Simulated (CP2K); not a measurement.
# CH3BeF (BeMeF) at GFN2-xTB, part 2 of 2

CP2K 2026.2. The steps go on from the part before.

## Step 3: The distorted shape, same level

Contents of mol.inp:

```
&GLOBAL
 PROJECT_NAME mol
 RUN_TYPE ENERGY_FORCE
 PRINT_LEVEL MEDIUM
&END GLOBAL

&FORCE_EVAL
 METHOD Quickstep
 &DFT
  CHARGE 0
  MULTIPLICITY 1
  &QS
   METHOD XTB
   EPS_DEFAULT 1.0E-10
   &XTB
    GFN_TYPE TBLITE
    &TBLITE
     METHOD GFN2
    &END TBLITE
    CHECK_ATOMIC_CHARGES F
   &END XTB
  &END QS
  # no periodic images
  &POISSON
   PERIODIC NONE
   POISSON_SOLVER ANALYTIC
  &END POISSON
  &SCF
   SCF_GUESS ATOMIC
   EPS_SCF 1.0E-07
   MAX_SCF 150
   ADDED_MOS 4
   &DIAGONALIZATION
    ALGORITHM STANDARD
   &END DIAGONALIZATION
   &MIXING
    METHOD DIRECT_P_MIXING
    ALPHA 0.4
   &END MIXING
   &SMEAR ON
    METHOD FERMI_DIRAC
    ELECTRONIC_TEMPERATURE [K] 300
   &END SMEAR
  &END SCF
  &PRINT
   &MOMENTS
    PERIODIC F
    REFERENCE COM
    MAX_MOMENT 1
   &END MOMENTS
   &MO ON
    ENERGIES T
    OCCUPATION_NUMBERS T
    NDIGITS 6
    &EACH
     QS_SCF 0
    &END EACH
    ADD_LAST NUMERIC
   &END MO
   &HIRSHFELD OFF
   &END HIRSHFELD
  &END PRINT
 &END DFT
 &SUBSYS
  # box in angstrom
  &CELL
   ABC [angstrom] 9.5 9.7 12.2
   PERIODIC NONE
  &END CELL
  &COORD
   Be     4.512245     4.829783     5.400881
   C      4.527770     4.820090     7.723509
   H      4.095690     5.709700     8.175899
   H      5.524540     4.746900     8.155269
   H      3.975460     3.990300     8.161779
   F      4.510915     4.822853     4.024101
  &END COORD
 &END SUBSYS
 &PRINT
  &FORCES ON
  &END FORCES
 &END PRINT
&END FORCE_EVAL
```

Command:

```bash
$ OMP_NUM_THREADS=1 cp2k.psmp mol.inp > mol.out
```

Standard output:

```text
CP2K| version string:                                       CP2K version 2026.2
 CP2K| Input file name                                                   mol.inp

 GLOBAL| Basis set file name                                           BASIS_SET
 GLOBAL| Potential file name                                           POTENTIAL
 GLOBAL| Coordinate file name                                      __STD_INPUT__
 GLOBAL| Method name                                                        CP2K
 GLOBAL| Project name                                                        mol
 GLOBAL| Run type                                                   ENERGY_FORCE
 GLOBAL| FFT library                                                       FFTW3
 GLOBAL| Diagonalization library                                       ScaLAPACK
 GLOBAL| Global print level                                               MEDIUM
 GLOBAL| Total number of message passing processes                             1
 GLOBAL| Number of threads for this process                                    1
 GLOBAL| CPU model name                                            AMD EPYC 7571

 CELL| Volume [angstrom^3]:                                          1124.230000
 CELL| Vector a [angstrom]:       9.500     0.000     0.000   |a| =     9.500000
 CELL| Vector b [angstrom]:       0.000     9.700     0.000   |b| =     9.700000
 CELL| Vector c [angstrom]:       0.000     0.000    12.200   |c| =    12.200000
 CELL| Angle (b,c), alpha [degree]:                                    90.000000
 CELL| Angle (a,c), beta  [degree]:                                    90.000000
 CELL| Angle (a,b), gamma [degree]:                                    90.000000
 CELL| Numerically orthorhombic:                                             YES
 CELL| Periodicity                                                          NONE

 GENERATE|  Preliminary Number of Bonds generated:                             0
 GENERATE|  Achieved consistency in connectivity generation.

                  #####   #####        #     #   #     #       #
                 #     # #     #      #    ##### #     #   # #####  ####
                 #     # #           #       #   ###   #       #   #    #
                 #     #  #####     #        #   #  #  #   #   #   ######
                 #   # #       #   #         #   #   # #   #   #   #
                 #    #  #     #  #          #   #  #  # # #   #    #   #
                  #### #  #####  #           #   ###   ##  #   #     ###

                                   GFN2-xTB
                                 Version 0.0

 xTB| Parameter file                                             xTB1_parameters
 xTB| Basis expansion STO-NG                                                   6
 xTB| Basis expansion STO-NG for Hydrogen                                      4
 xTB| Repulsive pair potential accuracy                               0.1000E-09
 xTB| Repulsive enhancement factor                                      0.000000
 xTB| Halogen interaction potential                                            T
 xTB| Halogen interaction potential cutoff radius                         20.000
 xTB| Nonbonded interactions                                                   F
 xTB| vdW potential type:                                              DFTD3(BJ)
 xTB| D3 Dispersion: Parameter                                         dftd3.dat
 xTB| Huckel constants ks kp kd                        1.850     2.250     2.000
 xTB| Huckel constants ksp k2sh                                  2.080     2.850
 xTB| Mataga-Nishimoto exponent                                            2.000
 xTB| Repulsion potential exponent                                         1.500
 xTB| Coordination number scaling kcn(s) kcn(p) kc     0.006    -0.003    -0.005
 xTB| Electronegativity scaling                                           -0.007
 xTB| Halogen potential scaling kxr kx2                          1.300     0.440
 xTB| SCC mixer:                                                       AUTO
 xTB| tblite accuracy:                                                 1.000E+00
 xTB| tblite SCC mixer damping:                                            0.400
 xTB| tblite SCC mixer iterations:                                           250
 xTB| tblite SCC mixer memory:                                               250
 xTB| tblite SCC mixer solver:                                         GVD
 xTB| tblite SCC mixer omega0:                                         1.000E-02
 xTB| tblite SCC mixer min weight:                                     1.000E+00
 xTB| tblite SCC mixer max weight:                                     1.000E+05
 xTB| tblite SCC mixer weight factor:                                  1.000E-02

 ATOMIC KIND INFORMATION

  1. Atomic kind: Be                                    Number of atoms:       1

     Orbital Basis Set                                                 Be_STO-4G

       Number of orbital shell sets:                                           2
       Number of orbital shells:                                               2
       Number of primitive Cartesian functions:                                8
       Number of Cartesian basis functions:                                    4
       Number of spherical basis functions:                                    4
       Norm type:                                                              3

     AE Potential information for                                      Beryllium
       Gaussian exponent of the core charge distribution:               2.469136
       Electronic configuration (s p d ...):                       2   0   0   0

[... 117 lines left out ...]
  Step     Update method      Time    Convergence         Total energy    Change
[... 34 lines left out ...]
  *** SCF run converged in    32 steps ***

  Core Hamiltonian energy:                                     -9.13582059535040
  Repulsive potential energy:                                   0.07201166805243
  Electrostatic energy:                                        -0.01804369751532
  Self-consistent dispersion energy:                           -0.00156610055336
  Non-self consistent dispersion energy:                        0.00000016404423
  Correction for halogen bonding:                               0.00000000000000
  Electronic entropic energy:                                  -0.00000000000000
  Fermi energy:                                                -0.22407273642873

  Total energy:                                                -9.08341856132242
  Total energy (extrapolated to T->0):                         -9.08341856132242

 MULLIKEN POPULATION ANALYSIS

  # Atom   Element   Kind        Atomic population                    Net charge
       1     Be         1                 1.450149                      0.549851
       2     C          2                 4.226777                     -0.226777
       3     H          3                 0.976880                      0.023120
       4     H          3                 0.977384                      0.022616
       5     H          3                 0.977438                      0.022562
       6     F          4                 7.391372                     -0.391372
 # Total charge                          16.000000                      0.000000

 TB_DIPOLE| Dipole type                                             non-periodic
 TB_DIPOLE| Ref. Point [Bohr]       8.53659281       9.11419788      10.64940657
 TB_DIPOLE| Moment [a.u.]          -0.00349165       0.00838780       0.37956873
 TB_DIPOLE| Moment [Debye]         -0.00887488       0.02131967       0.96476740
 TB_DIPOLE| Derivative [a.u.]       0.00000000       0.00000000       0.00000000

 MO| EIGENVALUES AND OCCUPATION NUMBERS
 MO|
 MO|  Index      Eigenvalue [a.u.]        Eigenvalue [eV]             Occupation
 MO|      1              -0.775836             -21.111559               2.000000
 MO|      2              -0.554988             -15.102001               2.000000
 MO|      3              -0.491840             -13.383660               2.000000
[... 11 lines of this table left out ...]
 MO|     15               0.450124              12.248507               0.000000
 MO| Sum:                                                              16.000000
 MO| E(Fermi):           -0.224073 a.u.         -6.097329 eV
 MO| Band gap:            0.190979 a.u.          5.196790 eV

 ENERGY| Total FORCE_EVAL ( QS ) energy [hartree]             -9.083418561322418

 FORCES| Atomic forces [hartree/bohr]
 FORCES|   Atom     x               y               z               |f|
 FORCES|      1  3.54617189E-04 -2.32150339E-04  4.51077407E-02   4.51097319E-02
 FORCES|      2  1.63047732E-04 -6.81178553E-04 -2.18145132E-02   2.18257548E-02
 FORCES|      3 -1.01696745E-03  1.90678014E-03 -8.47788476E-03   8.74897498E-03
 FORCES|      4  1.37718246E-03 -4.36092305E-05 -8.63850120E-03   8.74769891E-03
 FORCES|      5 -8.42346630E-04 -1.01697763E-03 -8.62227630E-03   8.72281147E-03
 FORCES|      6 -3.55333087E-05  6.71356124E-05  2.44543475E-03   2.44661417E-03
 FORCES| Sum     4.44184078E-17  4.73389774E-17  3.59955121E-17
 FORCES| Total atomic force                                       7.42270208E-17

 MEMORY| Estimated peak process memory [MiB]                                 188

 -------------------------------------------------------------------------------
 ----                             MULTIGRID INFO                            ----
 -------------------------------------------------------------------------------
 total grid count     :           756              cutoff [a.u.]            1.00

 -------------------------------------------------------------------------------
 -                                                                             -
 -                                T I M I N G                                  -
 -                                                                             -
 -------------------------------------------------------------------------------
 SUBROUTINE                       CALLS  ASD         SELF TIME        TOTAL TIME
                                MAXIMUM       AVERAGE  MAXIMUM  AVERAGE  MAXIMUM
 CP2K                                 1  1.0    0.010    0.010    0.230    0.230
 qs_forces                            1  2.0    0.000    0.000    0.205    0.205
 qs_energies                          1  3.0    0.000    0.000    0.202    0.202
 scf_env_do_scf                       1  4.0    0.000    0.000    0.190    0.190
 scf_env_do_scf_inner_loop           32  5.0    0.015    0.015    0.190    0.190
 qs_scf_new_mos                      32  6.0    0.001    0.001    0.150    0.150
 cp_dbcsr_plus_fm_fm_t               34  7.9    0.001    0.001    0.072    0.072
 calculate_dm_sparse                 33  7.0    0.001    0.001    0.071    0.071
 dbcsr_multiply_generic              34  8.9    0.003    0.003    0.044    0.044
 eigensolver                         33  7.0    0.003    0.003    0.037    0.037
 cp_fm_syevd                         33  8.0    0.000    0.000    0.031    0.031
 copy_dbcsr_to_fm                    65  7.4    0.002    0.002    0.030    0.030
 dbcsr_complete_redistribute        133  9.2    0.009    0.009    0.026    0.026
 qs_diis_b_step                      31  7.0    0.001    0.001    0.024    0.024
 cp_fm_redistribute_start            33  9.0    0.021    0.021    0.024    0.024
 -------------------------------------------------------------------------------

 -------------------------------------------------------------------------------
```

Wall time 1.9 s (1 thread of AMD EPYC, shared host); peak memory 0.18 GiB.

## Step 4: Outcome

What follows sums up all 2 parts.

Level: GFN2-xTB.

| quantity | value |
| --- | --- |
| first shape: total energy | -9.12244 Eh |
| first shape: dipole moment (from atomic charges alone) | 1.35 D |
| first shape: HOMO energy | -10.89 eV |
| first shape: LUMO energy | -4.73 eV |
| first shape: HOMO–LUMO gap | 6.17 eV |
| first shape: largest force on an atom | 0.033 eV/Å |
| distorted shape: total energy | -9.08342 Eh |
| distorted shape: dipole moment (from atomic charges alone) | 0.97 D |
| distorted shape: HOMO energy | -10.39 eV |
| distorted shape: LUMO energy | -5.19 eV |
| distorted shape: HOMO–LUMO gap | 5.20 eV |
| distorted shape: largest force on an atom | 2.320 eV/Å |
| energy change with the Be1–C2 bond stretched from 1.721 to 2.323 Å | 1.062 eV |

With the Be1–C2 bond stretched from 1.721 to 2.323 Å the energy rises by 1.06 eV (24 kcal/mol). The dipole (first shape) comes from point charges on the atoms alone, without atomic dipoles, so it is partial. The dipole (distorted shape) comes from point charges on the atoms alone, without atomic dipoles, so it is partial.
